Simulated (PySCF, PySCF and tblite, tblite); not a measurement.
# C₅H₆F₂: a scan of ring puckering, part 4 of 4

PySCF and tblite. Atoms count from 0. Earlier steps stand in the parts before.

## Step 19: Couplings, coordinate held at -20.1: B3LYP/pcJ-1+6-31G*

What the job is given:

```
{"job": {"kind": "j", "xc": "B3LYP", "basis": {"default": "6-31G*", "H": "pcJ-1", "F": "pcJ-1"}, "nuclei": ["H", "F"], "every": 2, "pop": false}, "charge": 0, "multiplicity": 1}
C      1.894769     0.160368    -0.092655
C      0.448261    -0.110899     0.036937
C     -0.357504    -0.835666     0.822970
C     -1.613916    -0.490161     0.055541
C     -0.759233     0.691127    -0.444258
F     -0.958879     1.838237     0.247699
F     -0.861511     1.044077    -1.755747
H      2.180553     0.147480    -1.144060
H      2.468277    -0.587560     0.449018
H      2.126492     1.150203     0.302084
H     -0.182528    -1.596588     1.559977
H     -2.511062    -0.219484     0.613328
H     -1.855962    -1.193987    -0.734682
```

The log of the run:

```text
coarse grid: 11328 points
cycle   1  E = -393.6972298617  dE =  1.021e+00  |g| = 7.602e-01  |ddm| = 3.230e+00
cycle   2  E = -393.6114716381  dE =  8.576e-02  |g| = 1.093e+00  |ddm| = 1.081e+00
cycle   3  E = -393.7979943980  dE = -1.865e-01  |g| = 8.944e-02  |ddm| = 6.332e-01
cycle   4  E = -393.7995556707  dE = -1.561e-03  |g| = 3.632e-02  |ddm| = 1.258e-01
cycle   5  E = -393.7998431259  dE = -2.875e-04  |g| = 9.310e-03  |ddm| = 3.916e-02
cycle   6  E = -393.7998599763  dE = -1.685e-05  |g| = 3.881e-03  |ddm| = 1.068e-02
cycle   7  E = -393.7998633848  dE = -3.408e-06  |g| = 1.259e-03  |ddm| = 4.328e-03
final grid: 111480 points
cycle   8  E = -393.7807197855  dE = -9.420e-05  |g| = 8.645e-03  |ddm| = 2.128e-02
cycle   9  E = -393.7807043536  dE =  1.543e-05  |g| = 1.276e-02  |ddm| = 1.607e-02
cycle  10  E = -393.7807344347  dE = -3.008e-05  |g| = 1.247e-03  |ddm| = 9.831e-03
cycle  11  E = -393.7807347524  dE = -3.176e-07  |g| = 4.664e-04  |ddm| = 1.433e-03
cycle  12  E = -393.7807347982  dE = -4.588e-08  |g| = 2.162e-04  |ddm| = 5.457e-04
cycle  13  E = -393.7807348084  dE = -1.021e-08  |g| = 2.173e-05  |ddm| = 1.710e-04
cycle  14  E = -393.7807348085  dE = -9.538e-11  |g| = 8.475e-06  |ddm| = 2.743e-05
converged SCF energy = -393.7807348085

Indirect spin-spin couplings (Hz)
  i      j    bonds     total        FC       PSO       DSO        SD
  5 F    6 F    2    145.056    43.629    32.947    -0.374    68.853
  5 F    7 H    4     -3.023    -2.851     0.695    -0.801    -0.066
  5 F    8 H    4     -0.333     0.187     0.708    -1.124    -0.105
  5 F    9 H    4     -4.230    -4.112    -0.501     0.529    -0.146
  5 F   10 H    4      0.801    -0.942     2.458    -1.378     0.663
  5 F   11 H    3      3.816     3.968    -0.183     0.283    -0.252
  5 F   12 H    3      5.211     5.805     1.199    -1.929     0.136
  6 F    7 H    4     -0.418    -0.551    -0.212     0.441    -0.095
  6 F    9 H    4     -0.871    -0.889     0.566    -0.411    -0.138
  6 F   10 H    4     25.783    26.638     0.584    -1.809     0.370
  6 F   11 H    3     -0.626    -1.387     1.627    -1.208     0.341
  6 F   12 H    3      0.402    -0.564     1.154     0.213    -0.402
  7 H    8 H    2    -13.901   -13.356     2.175    -2.719         -
  7 H    9 H    2    -20.770   -20.356     2.050    -2.464         -
  7 H   10 H    4     -2.898    -2.394     0.959    -1.463         -
  7 H   11 H    5      1.215     1.680     1.040    -1.505         -
  7 H   12 H    5      5.105     5.303     0.383    -0.581         -
  8 H    9 H    2    -14.433   -13.906     2.146    -2.673         -
  8 H   11 H    5     -0.524    -0.102     0.921    -1.344         -
  9 H   10 H    4     -3.889    -3.476     0.750    -1.162         -
  9 H   11 H    5      2.723     3.106     0.870    -1.253         -
  9 H   12 H    5      6.265     6.722     1.006    -1.463         -
 10 H   11 H    3      0.280     0.650     0.831    -1.201         -
 10 H   12 H    3      1.568     2.038     0.924    -1.395         -
 11 H   12 H    2    -11.226   -10.784     1.841    -2.284         -
```

It took 22 s on 1 thread of INTEL XEON PLATINUM 8581C at 2.30GHz, shared host; peak memory 0.81 GiB.

Key values: HOMO -7.19 eV, LUMO -0.30 eV; dipole 2.63 D.

## Step 20: Couplings, coordinate held at 6.9: B3LYP/pcJ-1+6-31G*

What the job is given:

```
{"job": {"kind": "j", "xc": "B3LYP", "basis": {"default": "6-31G*", "H": "pcJ-1", "F": "pcJ-1"}, "nuclei": ["H", "F"], "every": 2, "pop": false}, "charge": 0, "multiplicity": 1}
C      1.887571     0.257470     0.042607
C      0.447150    -0.066566     0.100850
C     -0.323308    -1.060640     0.550461
C     -1.633651    -0.417102     0.165310
C     -0.740948     0.644469    -0.516329
F     -0.961300     1.939341    -0.165344
F     -0.783228     0.630108    -1.873508
H      2.218767     0.294398    -0.995314
H      2.466029    -0.488524     0.581075
H      2.064235     1.239024     0.481499
H     -0.122201    -1.970797     1.082033
H     -2.215744    -0.020333     0.994059
H     -2.278327    -0.970442    -0.516195
```

The log of the run:

```text
coarse grid: 11328 points
cycle   1  E = -393.7090387948  dE =  1.012e+00  |g| = 7.594e-01  |ddm| = 3.278e+00
cycle   2  E = -393.6245029023  dE =  8.454e-02  |g| = 1.089e+00  |ddm| = 1.112e+00
cycle   3  E = -393.8097967321  dE = -1.853e-01  |g| = 9.036e-02  |ddm| = 6.493e-01
cycle   4  E = -393.8113852429  dE = -1.589e-03  |g| = 3.661e-02  |ddm| = 1.145e-01
cycle   5  E = -393.8116772606  dE = -2.920e-04  |g| = 9.309e-03  |ddm| = 3.760e-02
cycle   6  E = -393.8116943056  dE = -1.705e-05  |g| = 3.830e-03  |ddm| = 1.019e-02
cycle   7  E = -393.8116977171  dE = -3.412e-06  |g| = 1.161e-03  |ddm| = 4.206e-03
final grid: 111480 points
cycle   8  E = -393.7912933926  dE = -9.408e-05  |g| = 8.508e-03  |ddm| = 2.238e-02
cycle   9  E = -393.7912793113  dE =  1.408e-05  |g| = 1.243e-02  |ddm| = 1.531e-02
cycle  10  E = -393.7913076946  dE = -2.838e-05  |g| = 1.120e-03  |ddm| = 9.127e-03
cycle  11  E = -393.7913079355  dE = -2.409e-07  |g| = 3.846e-04  |ddm| = 1.213e-03
cycle  12  E = -393.7913079639  dE = -2.839e-08  |g| = 2.067e-04  |ddm| = 4.720e-04
cycle  13  E = -393.7913079737  dE = -9.834e-09  |g| = 2.062e-05  |ddm| = 1.703e-04
cycle  14  E = -393.7913079738  dE = -9.084e-11  |g| = 7.777e-06  |ddm| = 2.715e-05
converged SCF energy = -393.7913079738

Indirect spin-spin couplings (Hz)
  i      j    bonds     total        FC       PSO       DSO        SD
  5 F    6 F    2    166.723    45.097    49.832    -0.381    72.175
  5 F    7 H    4     -1.655    -1.572     0.583    -0.539    -0.128
  5 F    8 H    4     -0.282    -0.004     0.981    -1.200    -0.058
  5 F    9 H    4     -1.584    -1.694    -0.301     0.511    -0.100
  5 F   10 H    4     17.453    17.220     1.258    -1.695     0.671
  5 F   11 H    3      3.100     2.432     0.730     0.350    -0.412
  5 F   12 H    3      0.553     0.048     1.601    -1.451     0.355
  6 F    7 H    4     -3.056    -3.068    -0.419     0.545    -0.114
  6 F    8 H    4     -0.424    -0.005     0.842    -1.163    -0.098
  6 F    9 H    4     -2.489    -2.312     0.613    -0.682    -0.108
  6 F   10 H    4      7.964     6.618     2.040    -1.540     0.846
  6 F   11 H    3      3.247     3.220     1.465    -1.719     0.281
  6 F   12 H    3      4.824     4.560     0.211     0.385    -0.331
  7 H    8 H    2    -14.208   -13.676     2.154    -2.686         -
  7 H    9 H    2    -20.374   -19.973     2.053    -2.453         -
  7 H   10 H    4     -3.680    -3.229     0.818    -1.268         -
  7 H   11 H    5      4.614     5.087     1.030    -1.502         -
  7 H   12 H    5      4.054     4.392     0.735    -1.073         -
  8 H    9 H    2    -14.103   -13.569     2.161    -2.695         -
  8 H   11 H    5     -0.206     0.160     0.763    -1.129         -
  8 H   12 H    5     -0.380     0.024     0.860    -1.263         -
  9 H   10 H    4     -3.325    -2.842     0.892    -1.375         -
  9 H   11 H    5      4.902     5.173     0.559    -0.830         -
  9 H   12 H    5      2.764     3.239     1.044    -1.519         -
 10 H   11 H    3      1.407     1.836     0.893    -1.322         -
 10 H   12 H    3      0.950     1.344     0.860    -1.254         -
 11 H   12 H    2    -13.825   -13.402     1.835    -2.257         -
```

Wall time 24 s (1 thread of INTEL XEON PLATINUM 8581C at 2.30GHz, shared host); peak memory 0.77 GiB.

Key values: HOMO -7.28 eV, LUMO -0.12 eV; dipole 2.56 D.

## Step 21: Couplings, coordinate held at 32.2: B3LYP/pcJ-1+6-31G*

What the job is given:

```
{"job": {"kind": "j", "xc": "B3LYP", "basis": {"default": "6-31G*", "H": "pcJ-1", "F": "pcJ-1"}, "nuclei": ["H", "F"], "every": 2, "pop": false}, "charge": 0, "multiplicity": 1}
C      1.868254     0.316123     0.172578
C      0.433434    -0.034612     0.166869
C     -0.322046    -1.141887     0.236017
C     -1.613983    -0.346118     0.271625
C     -0.771033     0.588604    -0.605316
F     -1.013893     1.932502    -0.553358
F     -0.783374     0.285332    -1.919231
H      2.236246     0.409085    -0.849850
H      2.441264    -0.447921     0.692651
H      2.012956     1.276615     0.665964
H     -0.125440    -2.143121     0.576649
H     -1.849290     0.075713     1.241089
H     -2.509871    -0.761428    -0.196771
```

The log of the run:

```text
coarse grid: 11328 points
cycle   1  E = -393.6749623375  dE =  1.033e+00  |g| = 7.633e-01  |ddm| = 3.212e+00
cycle   2  E = -393.5850291035  dE =  8.993e-02  |g| = 1.107e+00  |ddm| = 1.071e+00
cycle   3  E = -393.7763607974  dE = -1.913e-01  |g| = 8.836e-02  |ddm| = 6.273e-01
cycle   4  E = -393.7779051440  dE = -1.544e-03  |g| = 3.552e-02  |ddm| = 1.266e-01
cycle   5  E = -393.7781839983  dE = -2.789e-04  |g| = 7.905e-03  |ddm| = 3.903e-02
cycle   6  E = -393.7781961489  dE = -1.215e-05  |g| = 2.957e-03  |ddm| = 8.988e-03
cycle   7  E = -393.7781976037  dE = -1.455e-06  |g| = 1.263e-03  |ddm| = 3.251e-03
final grid: 111480 points
cycle   8  E = -393.7584062690  dE = -9.544e-05  |g| = 8.537e-03  |ddm| = 2.459e-02
cycle   9  E = -393.7583889213  dE =  1.735e-05  |g| = 1.284e-02  |ddm| = 1.692e-02
cycle  10  E = -393.7584207399  dE = -3.182e-05  |g| = 1.602e-03  |ddm| = 1.062e-02
cycle  11  E = -393.7584213242  dE = -5.843e-07  |g| = 5.318e-04  |ddm| = 1.861e-03
cycle  12  E = -393.7584213837  dE = -5.951e-08  |g| = 2.218e-04  |ddm| = 5.845e-04
cycle  13  E = -393.7584213936  dE = -9.883e-09  |g| = 2.030e-05  |ddm| = 1.624e-04
cycle  14  E = -393.7584213937  dE = -8.299e-11  |g| = 8.884e-06  |ddm| = 2.741e-05
converged SCF energy = -393.7584213937

Indirect spin-spin couplings (Hz)
  i      j    bonds     total        FC       PSO       DSO        SD
  5 F    6 F    2    110.079    43.407     3.172    -0.361    63.862
  5 F    8 H    4      0.317     0.435     1.083    -1.233     0.033
  5 F    9 H    4      0.712     0.654    -0.175     0.335    -0.104
  5 F   10 H    4     32.418    33.938     0.261    -1.881     0.100
  5 F   11 H    3     -2.269    -3.434     1.445     0.050    -0.331
  5 F   12 H    3     -0.372    -1.232     1.580    -1.036     0.315
  6 F    7 H    4     -3.455    -3.193    -0.555     0.490    -0.196
  6 F    9 H    4     -2.575    -2.493     0.813    -0.895     0.000
  6 F   10 H    4     -2.164    -3.680     2.552    -1.236     0.201
  6 F   11 H    3      3.893     5.121     0.789    -2.063     0.046
  6 F   12 H    3      0.571     1.134    -0.464     0.125    -0.224
  7 H    8 H    2    -14.621   -14.096     2.142    -2.667         -
  7 H    9 H    2    -21.564   -21.133     2.054    -2.485         -
  7 H   10 H    4     -3.713    -3.326     0.703    -1.090         -
  7 H   11 H    5      7.249     7.688     0.974    -1.413         -
  7 H   12 H    5      1.084     1.495     0.952    -1.363         -
  8 H    9 H    2    -13.929   -13.381     2.186    -2.734         -
  8 H   10 H    4     -0.161    -0.172    -0.289     0.300         -
  8 H   12 H    5     -0.592    -0.163     0.944    -1.372         -
  9 H   10 H    4     -2.382    -1.866     0.997    -1.513         -
  9 H   11 H    5      5.042     5.176     0.232    -0.366         -
 10 H   11 H    3      1.298     1.809     0.953    -1.463         -
 10 H   12 H    3     -0.544    -0.194     0.793    -1.143         -
 11 H   12 H    2     -7.454    -6.998     1.847    -2.303         -
```

Wall time 21 s (1 thread of INTEL XEON PLATINUM 8581C at 2.30GHz, shared host); peak memory 0.73 GiB.

This run: HOMO -7.06 eV, LUMO -0.60 eV; dipole 2.73 D.

## Step 22: The scan in numbers

What the job is given:

```
{"job": {"smiles": "CC1=CCC1(F)F", "charge": 0, "mult": 1, "motion": "ring puckering", "what": "4-membered ring", "atoms": [1, 2, 3, 4], "ring": [1, 2, 3, 4], "study": "scan", "drives": [{"terms": [["t", [1, 2, 3, 4], 1]], "values": [-40, -32, -24, -16, -8, 0, 8, 16, 24, 32, 40]}], "seed": 266, "jobs": [{"kind": "nmr", "xc": "BP86", "basis": "pcSseg-1", "every": 1}, {"kind": "j", "xc": "B3LYP", "basis": {"default": "6-31G*", "H": "pcJ-1", "F": "pcJ-1"}, "nuclei": ["H", "F"], "every": 2}], "xc": "BP86", "basis": "pcSseg-1", "kind": "scan"}, "charge": 0, "multiplicity": 1}
C      1.889262     0.233120     0.007125
C      0.446930    -0.078156     0.085976
C     -0.330976    -1.015284     0.633063
C     -1.634980    -0.436727     0.139803
C     -0.743815     0.653798    -0.497911
F     -0.958101     1.919109    -0.051472
F     -0.800594     0.737178    -1.852916
H      2.207189     0.256630    -1.035101
H      2.467805    -0.513008     0.545395
H      2.079880     1.217700     0.433885
H     -0.133951    -1.888932     1.223789
H     -2.312647    -0.059960     0.903844
H     -2.183101    -1.036242    -0.584864
```

The log of the run:

```text
coordinate    xTB      DFT (kcal/mol)
   -32.30   18.662   20.336
   -26.30   11.615   12.808
   -20.10    6.364    7.066
   -13.60    2.762    3.077
    -6.90    0.679    0.765
     0.00    0.000    0.000
     6.90    0.679    0.771
    13.60    2.760    3.096
    20.10    6.363    7.055
    26.30   11.601   12.795
    32.20   18.653   20.301
```

Shieldings (ppm) of atoms that vary much, hydrogens weighed ten times:

```csv
coordinate (°),DFT energy (kcal/mol),F5,F6,C1,C4,C3
-32.3,20.34,269.1,259.9,13.2,56.1,135.9
-26.3,12.81,278.8,264.8,18.1,55.3,134.7
-20.1,7.07,286.8,269.2,22.1,54.4,133.9
-13.6,3.08,291.4,274.5,25.1,53.6,133.4
-6.9,0.77,291.4,280.8,27.0,53.1,133.1
0.0,0.00,287.3,287.0,27.7,52.8,133.0
6.9,0.77,280.9,291.4,27.0,53.1,133.1
13.6,3.10,274.5,291.5,25.1,53.7,133.4
20.1,7.05,269.3,286.8,22.1,54.5,133.9
26.3,12.79,264.6,278.9,18.1,55.3,134.7
32.2,20.30,259.7,269.1,13.2,56.1,135.8
```

Couplings (Hz) that vary most:

```csv
coordinate (°),F5–F6,F6–H10,F5–H10,F6–H12,F5–H11,H11–H12
-32.3,110.6,32.4,-2.2,-2.3,0.6,-7.4
-20.1,145.1,25.8,0.8,0.4,3.8,-11.2
-6.9,167.7,17.4,8.0,3.1,4.8,-13.8
6.9,166.7,8.0,17.5,4.8,3.1,-13.8
20.1,145.5,0.8,25.8,3.8,0.4,-11.3
32.2,110.1,-2.2,32.4,0.6,-2.3,-7.5
```

## Step 23: Summary of results

What follows sums up all 4 parts.

```
                   quantity                          value
energy range along the scan  DFT 20.34, xTB 18.66 kcal/mol
             range of σ(F5)             259.7 to 291.4 ppm
```

The coupling F5–F6 swings from 110.1 to 167.7 Hz along the coordinate. The DFT energy changes by 20.34 kcal/mol over the points computed, against kT of 0.59 kcal/mol at 298 K.

Hardware for the timed runs behind this: one thread of Intel Xeon Platinum 8581C. The machines were shared with other jobs.
